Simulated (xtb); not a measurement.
# CH5ClO2Si (SMILES CO[SiH](O)Cl) at GFN1-xTB

Aim: the solvation energy at fixed shape (ALPB, ethanol) of CH5ClO2Si at GFN1-xTB, from 2 runs. 

Program for the calculation: xtb 6.7.1.

2 further runs of the same task are left out: 2 set aside as unsound or not needed.

## 1. The structure to begin with

CH5ClO2Si has 10 atoms, charge 0, and is taken as a singlet. SMILES: `CO[SiH](O)Cl`. Geometry: optimised at GFN2-xTB. This is one conformer, not always the lowest.

Bond lengths: C1–O2 1.399 Å, O2–Si3 1.619 Å, Si3–O4 1.622 Å, Si3–Cl5 1.998 Å, C1–H6 1.092 Å, C1–H7 1.091 Å, C1–H8 1.092 Å, Si3–H9 1.449 Å, O4–H10 0.955 Å. Some angles: C1–O2–Si3 129.1°, O2–Si3–O4 114.0°, O2–Si3–Cl5 101.5°, O4–Si3–Cl5 112.1°, O2–C1–H6 111.0°, O2–C1–H7 107.8°, O2–C1–H8 110.3°, O2–Si3–H9 114.1°, O4–Si3–H9 101.8°, Cl5–Si3–H9 113.8°.

## 2. Energy and forces at GFN1-xTB

The input, .CHRG:

```
0
```

The input, .UHF:

```
0
```

The input, struc.xyz:

```xyz
10
CH5ClO2Si
C     -0.88790    -1.35108     0.15408
O      0.12699    -0.52618     0.65139
Si     0.47484     1.00751     0.26810
O      0.75622     1.24630    -1.31138
Cl     2.10233     1.33771     1.37969
H     -0.91427    -1.32448    -0.93708
H     -0.68526    -2.36851     0.49019
H     -1.85838    -1.03050     0.53731
H     -0.60480     1.94004     0.51983
H      1.57323     1.01810    -1.74923
```

Run with:

```sh
$ xtb struc.xyz --json --gfn 1 --grad -P 1 | tee run.log
```

Standard output:

```text
* xtb version 6.7.1
[...]
          :  # basis functions                  42          :
[...]
          :  # electrons                        32          :
[...]
          :  Hamiltonian                  GFN1-xTB          :
[...]
          :  net charge                          0          :
          :  unpaired electrons                  0          :
[...]
   *** convergence criteria satisfied after 10 iterations ***
[...]
         ::                     SUMMARY                     ::
         :::::::::::::::::::::::::::::::::::::::::::::::::::::
         :: total energy             -20.531705898357 Eh    ::
         :: gradient norm              0.031771199234 Eh/a0 ::
         :: HOMO-LUMO gap              8.270212548689 eV    ::
         ::.................................................::
         :: SCC energy               -20.667127781512 Eh    ::
         :: -> electrostatic           0.071249550326 Eh    ::
         :: repulsion energy           0.138758685561 Eh    ::
         :: dispersion energy         -0.003336802405 Eh    ::
         :: halogen bond corr.         0.000000000000 Eh    ::
         :: add. restraining           0.000000000000 Eh    ::
         :: total charge               0.000000000000 e     ::
         :::::::::::::::::::::::::::::::::::::::::::::::::::::
[...]
        16        2.0000           -0.4475671             -12.1789 (HOMO)
        17                         -0.1436423              -3.9087 (LUMO)
[...]
     #   Z sym  total        # sym  WBO       # sym  WBO       # sym  WBO
 ---------------------------------------------------------------------------
     1   6 C    3.915 --     8 H    0.987     7 H    0.986     6 H    0.985
                             2 O    0.924
     2   8 O    2.323 --     3 Si   1.309     1 C    0.924
     3  14 Si   4.975 --     5 Cl   1.339     4 O    1.325     2 O    1.309
                             9 H    0.944
     4   8 O    2.223 --     3 Si   1.325    10 H    0.835
     5  17 Cl   1.416 --     3 Si   1.339
     6   1 H    1.008 --     1 C    0.985
     7   1 H    1.018 --     1 C    0.986
     8   1 H    1.010 --     1 C    0.987
     9   1 H    0.993 --     3 Si   0.944
    10   1 H    0.876 --     4 O    0.835
 ---------------------------------------------------------------------------
[...]
          | TOTAL ENERGY              -20.531705898357 Eh   |
          | GRADIENT NORM               0.031771199234 Eh/α |
          | HOMO-LUMO GAP               8.270212548689 eV   |
           -------------------------------------------------
[...]
```

Standard error:

```text
normal termination of xtb
```

It took 0.033 s on 1 thread of Intel Xeon 6975P-C (Granite Rapids), shared host.

## 3. Energy and one-electron properties at GFN1-xTB (ALPB ethanol)

.CHRG is that of step 2.

.UHF is that of step 2.

The input, geo.gen:

```
10 C
 C O Si Cl H
   1  1     -0.88790000     -1.35108000      0.15408000
   2  2      0.12699000     -0.52618000      0.65139000
   3  3      0.47484000      1.00751000      0.26810000
   4  2      0.75622000      1.24630000     -1.31138000
   5  4      2.10233000      1.33771000      1.37969000
   6  5     -0.91427000     -1.32448000     -0.93708000
   7  5     -0.68526000     -2.36851000      0.49019000
   8  5     -1.85838000     -1.03050000      0.53731000
   9  5     -0.60480000      1.94004000      0.51983000
  10  5      1.57323000      1.01810000     -1.74923000
```

Run with:

```sh
$ xtb geo.gen --vfukui --alpb ethanol --gfn 1 > geo.out
```

Standard output, cut to the lines that bear on the results:

```text
* xtb version 6.7.1
[...]
      * Solvation model:               ALPB
        Solvent                        ethanol
[...]
        Solvent mass                       4.6070E+01 g/mol
[...]
          :  # basis functions                  42          :
[...]
          :  # electrons                        32          :
[...]
          :  Hamiltonian                  GFN1-xTB          :
[...]
          :  net charge                          0          :
          :  unpaired electrons                  0          :
[...]
   *** convergence criteria satisfied after 10 iterations ***
[...]
         ::                     SUMMARY                     ::
         :::::::::::::::::::::::::::::::::::::::::::::::::::::
         :: total energy             -20.547313408440 Eh    ::
         :: total w/o Gsasa/hb       -20.536415791560 Eh    ::
         :: gradient norm              0.037357961638 Eh/a0 ::
         :: HOMO-LUMO gap              8.445668522551 eV    ::
         ::.................................................::
         :: SCC energy               -20.682735291595 Eh    ::
         :: -> electrostatic           0.078236078253 Eh    ::
         :: -> Gsolv                  -0.017116286648 Eh    ::
         ::    -> Gelec               -0.006218669768 Eh    ::
         ::    -> Gsasa               -0.005230907053 Eh    ::
         ::    -> Ghb                 -0.009636252570 Eh    ::
         ::    -> Gshift               0.003969542743 Eh    ::
         :: repulsion energy           0.138758685561 Eh    ::
         :: dispersion energy         -0.003336802405 Eh    ::
         :: halogen bond corr.         0.000000000000 Eh    ::
[...]
        16        2.0000           -0.4482550             -12.1976 (HOMO)
        17                         -0.1378824              -3.7520 (LUMO)
[...]
          | TOTAL ENERGY              -20.547313408440 Eh   |
          | GRADIENT NORM               0.037357961638 Eh/α |
          | HOMO-LUMO GAP               8.445668522551 eV   |
           -------------------------------------------------
[...]
```

Standard error:

```text
normal termination of xtb
```

Wall time 0.05 s (1 thread of Intel Xeon 6975P-C (Granite Rapids), shared host).

Atomic charges (e):

```tsv
atom	Mulliken	CM5
C1	+0.168	+0.053
O2	-0.425	-0.489
Si3	+0.490	+0.339
O4	-0.552	-0.731
Cl5	-0.142	-0.091
H6	+0.032	+0.094
H7	+0.027	+0.087
H8	+0.029	+0.090
H9	-0.045	+0.051
H10	+0.417	+0.599
```

## 4. What came out

Level: GFN1-xTB.

| quantity | value |
| --- | --- |
| gas phase: total energy | -20.53171 Eh |
| gas phase: dipole moment | 2.69 D |
| gas phase: HOMO energy | -12.18 eV |
| gas phase: LUMO energy | -3.91 eV |
| gas phase: HOMO–LUMO gap | 8.27 eV |
| gas phase: dispersion energy | -8.76 kJ/mol |
| gas phase: largest force on an atom | 0.746 eV/Å |
| ALPB, ethanol: total energy | -20.54731 Eh |
| ALPB, ethanol: dipole moment | 2.94 D |
| ALPB, ethanol: HOMO energy | -12.20 eV |
| ALPB, ethanol: LUMO energy | -3.75 eV |
| ALPB, ethanol: HOMO–LUMO gap | 8.45 eV |
| ALPB, ethanol: dispersion energy | -8.76 kJ/mol |
| ALPB, ethanol: solvent term in the energy | -44.9 kJ/mol |
| energy change from gas to solvent at fixed shape | -0.425 eV |

In words: The solvent model (ALPB, ethanol) lowers the energy by 0.42 eV (−9.8 kcal/mol) at the same shape. The largest force (gas phase) is 0.75 eV/Å: the shape isn't a stationary point for this species at this level. Mulliken charges (gas phase) run from -0.52 on O4 to +0.50 on Si3. Mulliken charges (ALPB, ethanol) run from -0.55 on O4 to +0.49 on Si3.
